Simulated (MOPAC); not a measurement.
**PM6-D3 run of C2H7FSn (SMILES C[CH2][SnH2][F])**

Aim: the vertical ionisation energy of C2H7FSn at PM6-D3, from 2 runs. 

The calculation is run with MOPAC 23.2.5.

1 further run of the same task is left out (it didn't finish).

### 1 Starting point

C2H7FSn has 11 atoms, charge 0, and is taken as a singlet. As SMILES, `C[CH2][SnH2][F]`. Geometry: optimised at PM6-D3. This is one conformer, not always the lowest.

Bond lengths: C1–C2 1.513 Å, C2–Sn3 2.163 Å, Sn3–F4 2.007 Å, C1–H5 1.096 Å, C1–H6 1.100 Å, C1–H7 1.097 Å, C2–H8 1.097 Å, C2–H9 1.100 Å, Sn3–H10 1.685 Å, Sn3–H11 1.686 Å. Some angles: C1–C2–Sn3 111.5°, C2–Sn3–F4 101.5°, C1–C2–H8 111.5°, C1–C2–H9 111.3°, Sn3–C2–H8 108.9°, Sn3–C2–H9 107.3°, C2–C1–H5 112.6°, C2–C1–H6 110.6°, C2–C1–H7 112.3°, C2–Sn3–H10 113.1°.

### 2 Vibrational wavenumbers at PM6-D3

Contents of c2h7fsn.mop:

```
FORCE THERMO PM6-D3 THREADS=1 AUX(PRECISION=6)
job C2H7FSn

C     -0.289676 +1     1.433651 +1     0.693252 +1
C     -0.637843 +1    -0.018138 +1     0.449805 +1
Sn     0.877567 +1    -1.010888 +1    -0.732742 +1
F     -0.244020 +1    -2.175461 +1    -1.921164 +1
H      0.640152 +1     1.554559 +1     1.260638 +1
H     -1.079709 +1     1.928366 +1     1.277832 +1
H     -0.194338 +1     2.001532 +1    -0.240726 +1
H     -0.767162 +1    -0.563754 +1     1.392129 +1
H     -1.590473 +1    -0.114407 +1    -0.092548 +1
H      1.648973 +1     0.019380 +1    -1.820906 +1
H      1.775041 +1    -2.130038 +1     0.152414 +1
```

Command:

```
$ mopac c2h7fsn.mop
```

c2h7fsn.out:

```text
MOPAC v23.2.5
PM6-D3 CALCULATION RESULTS
[...]
           Empirical Formula: C2 H7 Sn F  =    11 atoms
      MOLECULAR POINT GROUP   :   C1
[...]
 DIPOLE           X         Y         Z       TOTAL
 POINT-CHG.    -3.566     1.345     3.034     4.871
 HYBRID         0.367    -0.600    -0.464     0.842
 SUM           -3.199     0.745     2.571     4.171
          GRADIENT NORM =   0.09268
[...]
          ZERO POINT ENERGY      48.598 KCAL/MOL
[...]
 FREQUENCY            10.13         C  1 -- C  2         +24.3% (999.0%)      0.0%
[...]
 FREQUENCY           128.30         C  1 -- C  2         +17.9% (279.0%)      0.1%
[...]
 FREQUENCY          2683.71         C  1 -- H  6         +64.5% ( 83.1%)     99.5%
[...]
 FREQUENCY          2702.80         C  1 -- H  5         +34.2% ( 60.3%)     98.1%
[...]
 FREQUENCY          2756.19         C  2 -- H  8         +53.1% ( 71.8%)     97.5%
[...]
 FREQUENCY          2783.40         C  1 -- H  5         +33.8% ( 56.1%)     95.9%
[...]
   TEMP. (K)   PARTITION FUNCTION   H.O.F.    ENTHALPY  HEAT CAPACITY ENTROPY
                                   KCAL/MOL   CAL/MOLE    CAL/K/MOL  CAL/K/MOL
 298.00  VIB.     0.1871D+03                  2553.9630    16.9459    18.9672
         ROT.     0.1499D+06                   888.2803     2.9808    26.6643
         INT.     0.2806D+08                  3442.2433    19.9267    45.6315
         TRA.     0.2120D+28                  1480.4672     4.9680    41.2758
         TOT.                      -51.223    4922.7105    24.8947    86.9073
 200.00  VIB.     0.4494D+02                  1168.3946    11.2887    13.4041
         ROT.     0.8244D+05                   596.1613     2.9808    25.4757
[...]
           FORCE CONSTANT IN CARTESIAN COORDINATES (Millidynes/A)
    ATOM   CHEMICAL       X               Y               Z
   NUMBER   SYMBOL  FORCE CONSTANT  FORCE CONSTANT  FORCE CONSTANT
      1       C        7.353227        6.125616        6.328452
      2       C        7.052585        4.750479        5.971975
      3      Sn        4.881018        4.752654        5.424279
      4       F        2.096353        0.170437        1.368837
      5       H        1.273102        1.216267        2.909310
      6       H        1.183077        3.642093        0.535263
      7       H        1.265017        1.303806        2.828479
      8       H        1.229561        1.433149        2.755435
      9       H        1.205810        1.344030        2.850985
     10       H        1.401363        1.683244        0.967828
[...]
 * JOB ENDED NORMALLY *
[...]
```

Wall time 0.1 s (1 thread of Intel Xeon 6975P-C (Granite Rapids), shared host).

### 3 The doublet cation: the energy at PM6-D3

Contents of run.mop:

```
UHF DOUBLET 1SCF DISP CHARGE=1 PM6-D3 THREADS=1 AUX(PRECISION=6)


C     -0.289676 1     1.433651 1     0.693252 1
C     -0.637843 1    -0.018138 1     0.449805 1
Sn     0.877567 1    -1.010888 1    -0.732742 1
F     -0.244020 1    -2.175461 1    -1.921164 1
H      0.640152 1     1.554559 1     1.260638 1
H     -1.079709 1     1.928366 1     1.277832 1
H     -0.194338 1     2.001532 1    -0.240726 1
H     -0.767162 1    -0.563754 1     1.392129 1
H     -1.590473 1    -0.114407 1    -0.092548 1
H      1.648973 1     0.019380 1    -1.820906 1
H      1.775041 1    -2.130038 1     0.152414 1
```

Command:

```
$ mopac run.mop
```

run.out:

```text
MOPAC v23.2.5
PM6-D3 CALCULATION RESULTS
[...]
           Empirical Formula: C2 H7 Sn F  =    11 atoms
      MOLECULAR POINT GROUP   :   C1
[...]
     SCF FIELD WAS ACHIEVED
[...]
                              SUM =        177.40408 KCAL/MOL = FINAL HEAT OF FORMATION
          TOTAL ENERGY            =       -875.46367 EV
          ELECTRONIC ENERGY       =      -2360.63814 EV
          CORE-CORE REPULSION     =       1485.17447 EV
          COSMO AREA              =        128.73 SQUARE ANGSTROMS
          COSMO VOLUME            =        120.44 CUBIC ANGSTROMS
          IONIZATION POTENTIAL    =         16.647754 EV
          ALPHA SOMO LUMO (EV)    =        -16.867 -5.063
          BETA  SOMO LUMO (EV)    =        -16.648 -9.528
          NO. OF ALPHA ELECTRONS  =         13
          NO. OF BETA  ELECTRONS  =         12
          MOLECULAR WEIGHT        =        168.7657         POINT GROUP:  C1
[...]
                             CARTESIAN COORDINATES
   1    C       -0.289676000     1.433651000     0.693252000
   2    C       -0.637843000    -0.018138000     0.449805000
   3   Sn        0.877567000    -1.010888000    -0.732742000
   4    F       -0.244020000    -2.175461000    -1.921164000
   5    H        0.640152000     1.554559000     1.260638000
   6    H       -1.079709000     1.928366000     1.277832000
   7    H       -0.194338000     2.001532000    -0.240726000
   8    H       -0.767162000    -0.563754000     1.392129000
   9    H       -1.590473000    -0.114407000    -0.092548000
  10    H        1.648973000     0.019380000    -1.820906000
  11    H        1.775041000    -2.130038000     0.152414000
           Empirical Formula: C2 H7 Sn F  =    11 atoms
[...]
              NET ATOMIC CHARGES AND DIPOLE CONTRIBUTIONS
  ATOM NO.   TYPE          CHARGE      No. of ELECS.   s-Pop       p-Pop
    1          C          -0.451839        4.4518     1.09246     3.35937
    2          C          -0.345365        4.3454     1.16947     3.17590
    3         Sn           1.164033        2.8360     1.23414     1.60182
    4          F          -0.481194        7.4812     1.98085     5.50035
    5          H           0.196800        0.8032     0.80320
    6          H           0.259830        0.7402     0.74017
    7          H           0.200708        0.7993     0.79929
    8          H           0.215038        0.7850     0.78496
    9          H           0.230027        0.7700     0.76997
   10          H           0.002623        0.9974     0.99738
   11          H           0.009339        0.9907     0.99066
 DIPOLE           X         Y         Z       TOTAL
 POINT-CHG.     1.251     5.326     5.035     7.435
 HYBRID        -1.172    -0.020     0.108     1.177
 SUM            0.079     5.306     5.142     7.390
[...]
                    (S**2)  =    0.754188
[...]
 * JOB ENDED NORMALLY *
[...]
```

Wall time 0.04 s (1 thread of Intel Xeon 6975P-C (Granite Rapids), shared host).

### 4 Outcome

Level: PM6-D3.

```
                                          quantity           value
                  run 2, PM6-D3: heat of formation  -51.2 kcal/mol
         run 2, PM6-D3: lowest harmonic wavenumber         10 cm⁻¹
        run 2, PM6-D3: highest harmonic wavenumber       2783 cm⁻¹
                  run 2, PM6-D3: zero-point energy    203.3 kJ/mol
                      doublet cation: total energy    -32.17270 Eh
        doublet cation: HOMO energy (over α and β)       -16.65 eV
        doublet cation: LUMO energy (over α and β)        -9.53 eV
                 doublet cation: dispersion energy    -5.67 kJ/mol
                 doublet cation: heat of formation  177.4 kcal/mol
                              doublet cation: ⟨S²⟩           0.754
vertical ionisation energy (to the doublet cation)        9.914 eV
```

The vertical ionisation energy comes to 9.91 eV (229 kcal/mol). All 27 modes (run 2, PM6-D3) are real, though the softest (10 cm⁻¹) is within numerical noise.
